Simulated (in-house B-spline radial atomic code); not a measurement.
# Ac¹²⁺: density, ELF and screening along the radius

Aim: the shell structure of Ac¹²⁺ in the radial density, the electron localisation function and the screened nuclear charge, under several settings.

Method: several methods, spin-polarised, as named in each step; spherical all-electron atom at the radial basis limit. Code: in-house B-spline radial atomic code version 1.

## Step 1: Starting point

```
element       : actinium (Z = 89)
charge        : +12
electrons     : 77
configuration : [Xe] 4f14 5d9
nucleus       : point (non-relativistic runs) or finite (X2C runs)
```

Outer shells as boxes (Hund's rule):

[Xe] 4f14 5d9
```
[Xe] core
4f [↑↓][↑↓][↑↓][↑↓][↑↓][↑↓][↑↓]
5d [↑↓][↑↓][↑↓][↑↓][↑ ]
```

Where spins are not typed, each open shell is filled with up spins first.

## Step 2: LDA (VWN5), non-rel.

Settings, as recorded:

```ini
Z = 89
electrons = 77.0
configuration = [Xe] 4f14 5d9
hamiltonian = nr
method = lda,vwn
spin_polarised = True
```

Started as:

```sh
$ python run_scf.py task.json out
```

task.json lists these runs, among others, and the program works through them in turn.

Results of the run (chosen fields of its result record, rounded):

```text
status: converged
scf [iteration, energy, orbital gradient]:
  - [1, -23650.7911791, 1.49]
  - [2, -23667.0437944, 1.03]
  - [3, -23679.0707774, 0.16]
  - [4, -23679.4061422, 0.0443]
  - [5, -23679.423764, 0.0166]
  - [6, -23679.4266955, 0.00505]
  - [7, -23679.4268834, 8.13e-05]
  - [8, -23679.4268835, 1.03e-05]
  - [9, -23679.4268835, 1.85e-07]
energy [hartree]: {"total": -23679.4268835, "kinetic": 23672.9090687, "nuclear": -55703.4479761, "coulomb": 8747.71570299, "xc": -396.603679022}
orbitals [hartree, bohr; first row names the columns]:
  - ["name", "occ", "eps", "<r>", "<r^2>", "<1/r>", "r_max", "density_at_nucleus", "spin_orbit_zeta"]
  - ["1s up", 1.0, -3449.6334, 0.017003, 0.00038617, 88.401, 0.011289, 221380.0, "-"]
  - ["1s down", 1.0, -3449.633, 0.017003, 0.00038617, 88.401, 0.011289, 221380.0, "-"]
  - ["2s up", 1.0, -599.09492, 0.071252, 0.0059459, 20.929, 0.061141, 24780.0, "-"]
  - ["2s down", 1.0, -599.08721, 0.071252, 0.0059459, 20.929, 0.061141, 24780.0, "-"]
  - ["2p up", 3.0, -579.24331, 0.060096, 0.0043681, 20.979, 0.047317, "-", 58.616]
  - ["2p down", 3.0, -579.23698, 0.060095, 0.0043681, 20.979, 0.047317, "-", 58.617]
  - ["3s up", 1.0, -153.7367, 0.17793, 0.036043, 8.2104, 0.16567, 5689.0, "-"]
  - ["3s down", 1.0, -153.73231, 0.17793, 0.036042, 8.2105, 0.16567, 5689.2, "-"]
  - ["3p up", 3.0, -144.07426, 0.16886, 0.032929, 8.176, 0.15529, "-", 13.118]
  - ["3p down", 3.0, -144.07002, 0.16886, 0.032929, 8.1761, 0.15529, "-", 13.119]
  - ["3d up", 5.0, -125.97053, 0.14652, 0.024998, 8.1241, 0.12115, "-", 2.1718]
  - ["3d down", 5.0, -125.96489, 0.14652, 0.024998, 8.1241, 0.12116, "-", 2.1717]
  - ["4s up", 1.0, -42.509632, 0.38232, 0.16436, 3.6894, 0.36303, 1498.6, "-"]
  - ["4s down", 1.0, -42.5027, 0.38229, 0.16433, 3.6895, 0.36303, 1498.7, "-"]
  - ["4p up", 3.0, -38.113258, 0.38239, 0.16559, 3.6125, 0.36001, "-", 3.3181]
  - ["4p down", 3.0, -38.105927, 0.38236, 0.16555, 3.6127, 0.36002, "-", 3.3182]
  - ["4d up", 5.0, -29.922402, 0.38021, 0.16606, 3.4574, 0.34806, "-", 0.49669]
  - ["4d down", 5.0, -29.91401, 0.38016, 0.16601, 3.4577, 0.34807, "-", 0.49675]
  - ["5s up", 1.0, -13.851756, 0.79149, 0.69806, 1.7071, 0.75285, 379.27, "-"]
  - ["5s down", 1.0, -13.817617, 0.79135, 0.6979, 1.7077, 0.75257, 379.65, "-"]
  - ["5p up", 3.0, -12.174358, 0.82515, 0.7613, 1.6226, 0.77781, "-", 0.78671]
  - ["5p down", 3.0, -12.139918, 0.82511, 0.76133, 1.623, 0.77753, "-", 0.78728]
  - ["4f up", 7.0, -18.630074, 0.37089, 0.16112, 3.2054, 0.29766, "-", 0.098511]
  - ["4f down", 7.0, -18.621256, 0.37077, 0.161, 3.2061, 0.29765, "-", 0.098554]
  - ["5d up", 5.0, -9.2427047, 0.9112, 0.93518, 1.441, 0.84025, "-", 0.099308]
  - ["5d down", 4.0, -9.2086077, 0.91158, 0.93615, 1.4406, 0.84007, "-", 0.099275]
sum_r [bohr^k]: {"-1": 625.8814, "1": 30.15953, "2": 20.18019}
density_at_nucleus [bohr^-3]: 507452.7
spin_density_at_nucleus [bohr^-3]: -0.75925
mass_velocity [hartree]: -5374.503
darwin [hartree]: 3777.775
radius_at_0.001 [bohr]: 2.154
radius_enclosing_fraction [bohr]: {"0.5": 0.305, "0.9": 0.8914, "0.99": 1.4}
slater [hartree]:
  F0(5p up,5p up): 1.087
  F2(5p up,5p up): 0.58973
  F0(5p up,5p down): 1.0871
  F2(5p up,5p down): 0.58967
  F0(5p up,5d up): 1.0314
  F2(5p up,5d up): 0.55031
  G1(5p up,5d up): 0.6973
  G3(5p up,5d up): 0.44233
  F0(5p up,5d down): 1.0312
  F2(5p up,5d down): 0.55009
  F0(5p down,5p down): 1.0871
  F2(5p down,5p down): 0.5896
  F0(5p down,5d up): 1.0314
  F2(5p down,5d up): 0.55023
  F0(5p down,5d down): 1.0312
  F2(5p down,5d down): 0.55001
  G1(5p down,5d down): 0.69696
  G3(5p down,5d down): 0.44201
  F0(5d up,5d up): 0.98495
  F2(5d up,5d up): 0.52699
  F4(5d up,5d up): 0.36091
  F0(5d up,5d down): 0.98475
  F2(5d up,5d down): 0.52679
  F4(5d up,5d down): 0.36073
  F0(5d down,5d down): 0.98456
  F2(5d down,5d down): 0.5266
  F4(5d down,5d down): 0.36056
```

Wall time 0.45 s (1 thread, shared host).

radius_at_0.001 is where the density falls to 0.001 electrons per bohr³.

Fields along the radius, from the same record (one point in 2):

| r (bohr) | 4πr²n (1/bohr) | ELF | screened charge r·V (e) | reduced gradient s | 4πr²(n↑−n↓) |
| --- | --- | --- | --- | --- | --- |
| 0.00258 | 26.83 | 0.9986 | 87.40 | 0.4192 | -0.00004 |
| 0.00388 | 48.19 | 0.9974 | 86.62 | 0.4510 | -0.00007 |
| 0.00582 | 77.04 | 0.9935 | 85.48 | 0.5007 | -0.0001144 |
| 0.00875 | 104.9 | 0.9745 | 83.87 | 0.5767 | -0.0001435 |
| 0.0131 | 115.3 | 0.8514 | 81.66 | 0.6660 | -0.00002 |
| 0.0197 | 107.5 | 0.4406 | 78.60 | 0.6292 | 0.001308 |
| 0.0296 | 118.6 | 0.3889 | 74.46 | 0.3266 | 0.01038 |
| 0.0445 | 158.4 | 0.6901 | 68.98 | 0.3040 | 0.05342 |
| 0.0669 | 153.0 | 0.5521 | 62.14 | 0.4326 | 0.1655 |
| 0.100 | 143.4 | 0.4315 | 54.07 | 0.2467 | 0.2208 |
| 0.151 | 151.0 | 0.6720 | 44.69 | 0.3559 | 0.01519 |
| 0.227 | 100.5 | 0.3197 | 35.15 | 0.2920 | 0.2428 |
| 0.340 | 113.0 | 0.7158 | 25.95 | 0.2786 | 0.3505 |
| 0.511 | 49.24 | 0.3558 | 19.14 | 0.6071 | 0.1161 |
| 0.768 | 31.74 | 0.6550 | 14.54 | 0.3273 | 1.457 |
| 1.15 | 12.28 | 0.6386 | 12.35 | 1.007 | 0.8446 |
| 1.73 | 0.7126 | 0.04752 | 12.01 | 4.100 | 0.06107 |
| 2.60 | 0.003395 | 0.00006 | 12.00 | 34.62 | 0.0003113 |

## Step 3: PBE, non-rel.

Settings, as recorded:

```ini
Z = 89
electrons = 77.0
configuration = [Xe] 4f14 5d9
hamiltonian = nr
method = pbe,pbe
spin_polarised = True
```

Result record:

```text
status: converged
scf [iteration, energy, orbital gradient]:
  - [1, -23660.5714246, 1.45]
  - [2, -23677.1766664, 0.996]
  - [3, -23688.8440693, 0.151]
  - [4, -23689.1777845, 0.0439]
  - [5, -23689.1945548, 0.0149]
  - [6, -23689.197493, 0.005]
  - [7, -23689.1976787, 0.000122]
  - [8, -23689.1976787, 5.8e-06]
  - [9, -23689.1976787, 2.29e-07]
energy [hartree]: {"total": -23689.1976787, "kinetic": 23684.598415, "nuclear": -55716.0808826, "coulomb": 8748.73939483, "xc": -406.454606001}
orbitals [hartree, bohr; first row names the columns]:
  - ["name", "occ", "eps", "<r>"]
  - ["1s up", 1.0, -3451.7569, 0.016995]
  - ["1s down", 1.0, -3451.7568, 0.016995]
  - ["2s up", 1.0, -599.36924, 0.071224]
  - ["2s down", 1.0, -599.36111, 0.071224]
  - ["2p up", 3.0, -579.36035, 0.060085]
  - ["2p down", 3.0, -579.35406, 0.060085]
  - ["3s up", 1.0, -153.79011, 0.17784]
  - ["3s down", 1.0, -153.78653, 0.17783]
  - ["3p up", 3.0, -144.08509, 0.1688]
  - ["3p down", 3.0, -144.08157, 0.1688]
  - ["3d up", 5.0, -125.96264, 0.14649]
  - ["3d down", 5.0, -125.95713, 0.14649]
  - ["4s up", 1.0, -42.549851, 0.38189]
  - ["4s down", 1.0, -42.544376, 0.38187]
  - ["4p up", 3.0, -38.133027, 0.38205]
  - ["4p down", 3.0, -38.127024, 0.38203]
  - ["4d up", 5.0, -29.921285, 0.37999]
  - ["4d down", 5.0, -29.913885, 0.37995]
  - ["5s up", 1.0, -13.855041, 0.79181]
  - ["5s down", 1.0, -13.817381, 0.7916]
  - ["5p up", 3.0, -12.173967, 0.82543]
  - ["5p down", 3.0, -12.135778, 0.82534]
  - ["4f up", 7.0, -18.61049, 0.37081]
  - ["4f down", 7.0, -18.602453, 0.3707]
  - ["5d up", 5.0, -9.2384171, 0.91114]
  - ["5d down", 4.0, -9.2003972, 0.91156]
sum_r [bohr^k]: {"-1": 626.0234, "1": 30.15423, "2": 20.17016}
```

Run time: 0.22 s. Hardware: 1 thread, shared host.

The record's radial tables, every 4th point:

| r (bohr) | 4πr²n (1/bohr) | ELF | screened charge r·V (e) | reduced gradient s | 4πr²(n↑−n↓) |
| --- | --- | --- | --- | --- | --- |
| 0.00258 | 26.86 | 0.9986 | 87.40 | 0.4192 | -0.00004 |
| 0.00582 | 77.11 | 0.9935 | 85.48 | 0.5008 | -0.0001250 |
| 0.0131 | 115.3 | 0.8513 | 81.66 | 0.6663 | -0.00003 |
| 0.0296 | 118.6 | 0.3889 | 74.46 | 0.3263 | 0.01027 |
| 0.0669 | 153.0 | 0.5519 | 62.14 | 0.4331 | 0.1646 |
| 0.151 | 151.1 | 0.6725 | 44.69 | 0.3562 | 0.01527 |
| 0.340 | 113.2 | 0.7164 | 25.95 | 0.2781 | 0.3503 |
| 0.768 | 31.79 | 0.6563 | 14.54 | 0.3242 | 1.462 |
| 1.73 | 0.7113 | 0.04732 | 12.01 | 4.079 | 0.06037 |

## Step 4: Hartree-Fock, non-rel.

Settings, as recorded:

```ini
Z = 89
electrons = 77.0
configuration = [Xe] 4f14 5d9
hamiltonian = nr
method = hf
spin_polarised = True
```

Result record:

```text
status: converged
scf [iteration, energy, orbital gradient]:
  - [1, -23657.1317964, 1.45]
  - [2, -23679.4571219, 0.774]
  - [3, -23685.4780268, 0.149]
  - [4, -23685.8263464, 0.0455]
  - [5, -23685.8465232, 0.0215]
  - [6, -23685.8515998, 0.00126]
  - [7, -23685.8516162, 0.000135]
  - [8, -23685.8516163, 1.02e-05]
  - [9, -23685.8516163, 1.78e-06]
  - [10, -23685.8516163, 1.05e-07]
energy [hartree]: {"total": -23685.8516163, "kinetic": 23685.8515913, "nuclear": -55717.583714, "coulomb": 8748.59423171, "exact_exchange": -402.713725289}
orbitals [hartree, bohr; first row names the columns]:
  - ["name", "occ", "eps", "<r>"]
  - ["1s up", 1.0, -3476.0943, 0.016994]
  - ["1s down", 1.0, -3476.0939, 0.016994]
  - ["2s up", 1.0, -609.82937, 0.071191]
  - ["2s down", 1.0, -609.81327, 0.071191]
  - ["2p up", 3.0, -588.75505, 0.06012]
  - ["2p down", 3.0, -588.73894, 0.060119]
  - ["3s up", 1.0, -159.00181, 0.17757]
  - ["3s down", 1.0, -158.9936, 0.17756]
  - ["3p up", 3.0, -148.77223, 0.16874]
  - ["3p down", 3.0, -148.76445, 0.16873]
  - ["3d up", 5.0, -129.91729, 0.14661]
  - ["3d down", 5.0, -129.90348, 0.14662]
  - ["4s up", 1.0, -45.312836, 0.38018]
  - ["4s down", 1.0, -45.299116, 0.38015]
  - ["4p up", 3.0, -40.602359, 0.3806]
  - ["4p down", 3.0, -40.586303, 0.38057]
  - ["4d up", 5.0, -31.906688, 0.37863]
  - ["4d down", 5.0, -31.880621, 0.37908]
  - ["5s up", 1.0, -14.931808, 0.7948]
  - ["5s down", 1.0, -14.82259, 0.79446]
  - ["5p up", 3.0, -13.053244, 0.82802]
  - ["5p down", 3.0, -12.920544, 0.8281]
  - ["4f up", 7.0, -19.86807, 0.37021]
  - ["4f down", 7.0, -19.853505, 0.36999]
  - ["5d up", 5.0, -9.707536, 0.91246]
  - ["5d down", 4.0, -9.6425109, 0.91327]
sum_r [bohr^k]: {"-1": 626.0403, "1": 30.15766, "2": 20.17944}
```

Wall time 0.38 s (1 thread, shared host).

The record's radial tables, every 4th point:

| r (bohr) | 4πr²n (1/bohr) | ELF | screened charge r·V (e) | reduced gradient s | 4πr²(n↑−n↓) |
| --- | --- | --- | --- | --- | --- |
| 0.00258 | 26.86 | 0.9986 | 87.40 | 0.4190 | -0.00007 |
| 0.00583 | 77.26 | 0.9935 | 85.48 | 0.5009 | -0.0001869 |
| 0.0131 | 115.3 | 0.8517 | 81.66 | 0.6665 | -0.00008 |
| 0.0297 | 118.8 | 0.3906 | 74.42 | 0.3240 | 0.01052 |
| 0.0670 | 152.9 | 0.5505 | 62.11 | 0.4338 | 0.1673 |
| 0.151 | 151.2 | 0.6741 | 44.69 | 0.3566 | 0.01212 |
| 0.341 | 113.5 | 0.7194 | 25.88 | 0.2796 | 0.3463 |
| 0.769 | 31.68 | 0.6602 | 14.54 | 0.3215 | 1.486 |
| 1.74 | 0.6660 | 0.04364 | 12.01 | 4.235 | 0.05368 |

## Step 5: OLYP, non-rel.

Settings, as recorded:

```ini
Z = 89
electrons = 77.0
configuration = [Xe] 4f14 5d9
hamiltonian = nr
method = optx,lyp
spin_polarised = True
```

Result record:

```text
status: converged
scf [iteration, energy, orbital gradient]:
  - [1, -23668.8264888, 1.46]
  - [2, -23685.8627434, 1.02]
  - [3, -23697.7281506, 0.158]
  - [4, -23698.0665191, 0.0472]
  - [5, -23698.0831078, 0.0149]
  - [6, -23698.0860179, 0.00525]
  - [7, -23698.0862194, 0.000101]
  - [8, -23698.0862195, 1.79e-05]
  - [9, -23698.0862195, 1.36e-07]
energy [hartree]: {"total": -23698.0862195, "kinetic": 23694.157783, "nuclear": -55732.7910057, "coulomb": 8756.12389415, "xc": -415.576890997}
orbitals [hartree, bohr; first row names the columns]:
  - ["name", "occ", "eps", "<r>"]
  - ["1s up", 1.0, -3451.656, 0.016996]
  - ["1s down", 1.0, -3451.6557, 0.016996]
  - ["2s up", 1.0, -599.66198, 0.071223]
  - ["2s down", 1.0, -599.65354, 0.071223]
  - ["2p up", 3.0, -579.68987, 0.060083]
  - ["2p down", 3.0, -579.68321, 0.060083]
  - ["3s up", 1.0, -153.94671, 0.17782]
  - ["3s down", 1.0, -153.94238, 0.17782]
  - ["3p up", 3.0, -144.25315, 0.16878]
  - ["3p down", 3.0, -144.24894, 0.16877]
  - ["3d up", 5.0, -126.16658, 0.14643]
  - ["3d down", 5.0, -126.16054, 0.14643]
  - ["4s up", 1.0, -42.614381, 0.38181]
  - ["4s down", 1.0, -42.608339, 0.38178]
  - ["4p up", 3.0, -38.202758, 0.38191]
  - ["4p down", 3.0, -38.196151, 0.38188]
  - ["4d up", 5.0, -30.002692, 0.37969]
  - ["4d down", 5.0, -29.994618, 0.37964]
  - ["5s up", 1.0, -13.891655, 0.79099]
  - ["5s down", 1.0, -13.85192, 0.79076]
  - ["5p up", 3.0, -12.210069, 0.82421]
  - ["5p down", 3.0, -12.169736, 0.82406]
  - ["4f up", 7.0, -18.694052, 0.37028]
  - ["4f down", 7.0, -18.685189, 0.37014]
  - ["5d up", 5.0, -9.271223, 0.90882]
  - ["5d down", 4.0, -9.2307216, 0.90917]
sum_r [bohr^k]: {"-1": 626.2111, "1": 30.11151, "2": 20.10014}
```

It took 0.22 s on 1 thread, shared host.

The record's radial tables, every 4th point:

| r (bohr) | 4πr²n (1/bohr) | ELF | screened charge r·V (e) | reduced gradient s | 4πr²(n↑−n↓) |
| --- | --- | --- | --- | --- | --- |
| 0.00258 | 26.85 | 0.9986 | 87.40 | 0.4191 | -0.00005 |
| 0.00582 | 77.10 | 0.9935 | 85.48 | 0.5007 | -0.0001333 |
| 0.0131 | 115.3 | 0.8513 | 81.65 | 0.6662 | -0.00006 |
| 0.0296 | 118.6 | 0.3890 | 74.46 | 0.3262 | 0.01025 |
| 0.0668 | 153.2 | 0.5532 | 62.15 | 0.4327 | 0.1650 |
| 0.151 | 151.2 | 0.6720 | 44.67 | 0.3561 | 0.01447 |
| 0.340 | 113.2 | 0.7164 | 25.92 | 0.2788 | 0.3487 |
| 0.766 | 31.89 | 0.6544 | 14.55 | 0.3225 | 1.460 |
| 1.73 | 0.6966 | 0.04596 | 12.01 | 4.061 | 0.05836 |

## Step 6: LDA (VWN5), X2C

Settings, as recorded:

```ini
Z = 89
electrons = 77.0
configuration = [Xe] 4f14 5d9
hamiltonian = x2c
method = lda,vwn
spin_polarised = True
nucleus = fermi
rms_radius = 5.669742287528599
mass_number = 227
atomic_mass = 227.027750594
speed_of_light = 137.035999084
```

Result record:

```text
status: converged
scf [iteration, energy, orbital gradient]:
  - [1, -25639.8388425, 1.48]
  - [2, -25652.9473332, 0.594]
  - [3, -25658.4352621, 0.141]
  - [4, -25658.6220506, 0.045]
  - [5, -25658.6406917, 0.0143]
  - [6, -25658.6424764, 0.003]
  - [7, -25658.6425883, 0.000269]
  - [8, -25658.6425888, 3.4e-06]
  - [9, -25658.6425888, 1.55e-07]
energy [hartree]: {"total": -25658.6425888, "kinetic": 30900.2592237, "nuclear": -65282.7391131, "coulomb": 9159.50995443, "xc": -435.672653903}
orbitals [hartree, bohr; first row names the columns]:
  - ["name", "occ", "eps", "<r>"]
  - ["1s up", 1.0, -3918.9109, 0.013423]
  - ["1s down", 1.0, -3918.9107, 0.013423]
  - ["2s up", 1.0, -728.77174, 0.059263]
  - ["2s down", 1.0, -728.76466, 0.059263]
  - ["2p up", 3.0, -617.99577, 0.054838]
  - ["2p down", 3.0, -617.98965, 0.054838]
  - ["3s up", 1.0, -186.73727, 0.15474]
  - ["3s down", 1.0, -186.73338, 0.15474]
  - ["3p up", 3.0, -155.53037, 0.15769]
  - ["3p down", 3.0, -155.52629, 0.15769]
  - ["3d up", 5.0, -125.03693, 0.14415]
  - ["3d down", 5.0, -125.03129, 0.14415]
  - ["4s up", 1.0, -51.298449, 0.3378]
  - ["4s down", 1.0, -51.291428, 0.3378]
  - ["4p up", 3.0, -41.004988, 0.36108]
  - ["4p down", 3.0, -40.997934, 0.36106]
  - ["4d up", 5.0, -29.60613, 0.37713]
  - ["4d down", 5.0, -29.597977, 0.37708]
  - ["5s up", 1.0, -16.009615, 0.70833]
  - ["5s down", 1.0, -15.978953, 0.70798]
  - ["5p up", 3.0, -12.809605, 0.7884]
  - ["5p down", 3.0, -12.77566, 0.78817]
  - ["4f up", 7.0, -17.599935, 0.37776]
  - ["4f down", 7.0, -17.59105, 0.37761]
  - ["5d up", 5.0, -9.1445444, 0.91484]
  - ["5d down", 4.0, -9.1096702, 0.91516]
sum_r [bohr^k]: {"-1": 769.9474, "1": 29.45301, "2": 19.42746}
```

Run time: 0.29 s. Hardware: 1 thread, shared host.

Fields along the radius, from the same record (one point in 4):

| r (bohr) | 4πr²n (1/bohr) | ELF | screened charge r·V (e) | reduced gradient s | 4πr²(n↑−n↓) |
| --- | --- | --- | --- | --- | --- |
| 0.00258 | 79.72 | 0.9987 | 87.11 | 0.7447 | -0.0001875 |
| 0.00583 | 129.3 | 0.9868 | 85.00 | 0.7057 | -0.0002764 |
| 0.0132 | 119.8 | 0.5993 | 80.97 | 0.7628 | -0.00002 |
| 0.0297 | 144.3 | 0.5587 | 73.59 | 0.2816 | 0.01349 |
| 0.0670 | 142.0 | 0.4196 | 61.33 | 0.4544 | 0.1775 |
| 0.151 | 147.5 | 0.6583 | 44.08 | 0.4135 | 0.008504 |
| 0.341 | 111.9 | 0.7188 | 25.51 | 0.3106 | 0.3266 |
| 0.771 | 31.65 | 0.6662 | 14.33 | 0.3814 | 1.446 |
| 1.74 | 0.6491 | 0.03762 | 12.01 | 4.163 | 0.06121 |

## Step 7: The runs side by side

| run | total energy (hartree) | highest level (eV) | radius holding 50 / 90 / 99 % (bohr) | radius at n = 0.001 (bohr) | ELF minima on the full grid (bohr) |
| --- | --- | --- | --- | --- | --- |
| LDA (VWN5), non-rel. | -23679.4269 | -250.58 | 0.305 / 0.891 / 1.40 | 2.15 | 0.024, 0.082, 0.23, 0.63 |
| PBE, non-rel. | -23689.1977 | -250.36 | 0.305 / 0.891 / 1.40 | 2.15 | 0.024, 0.082, 0.23, 0.63 |
| Hartree-Fock, non-rel. | -23685.8516 | -262.39 | 0.305 / 0.892 / 1.40 | 2.15 | 0.024, 0.082, 0.23, 0.63 |
| OLYP, non-rel. | -23698.0862 | -251.18 | 0.305 / 0.890 / 1.40 | 2.16 | 0.024, 0.082, 0.23, 0.62 |
| LDA (VWN5), X2C | -25658.6426 | -247.89 | 0.298 / 0.869 / 1.39 | 2.16 | 0.020, 0.082, 0.23, 0.51 |

What this shows: In the first run ELF has 4 minima on the grid, which mark the borders between shells. On the record's full grid the screened charge (r times the electrostatic potential) falls from 88.9 near the nucleus to 12.00 at 3.2 bohr; far out it tends to the net charge, 12. The grid is coarse (about 23 % a step), so the places of minima are rough. For X2C runs ELF uses the non-relativistic kinetic energy density, and the fields carry no picture-change correction.

Members of this set that are not shown: 5 used exact exchange with fractional occupations of an open shell, which is unsound here.
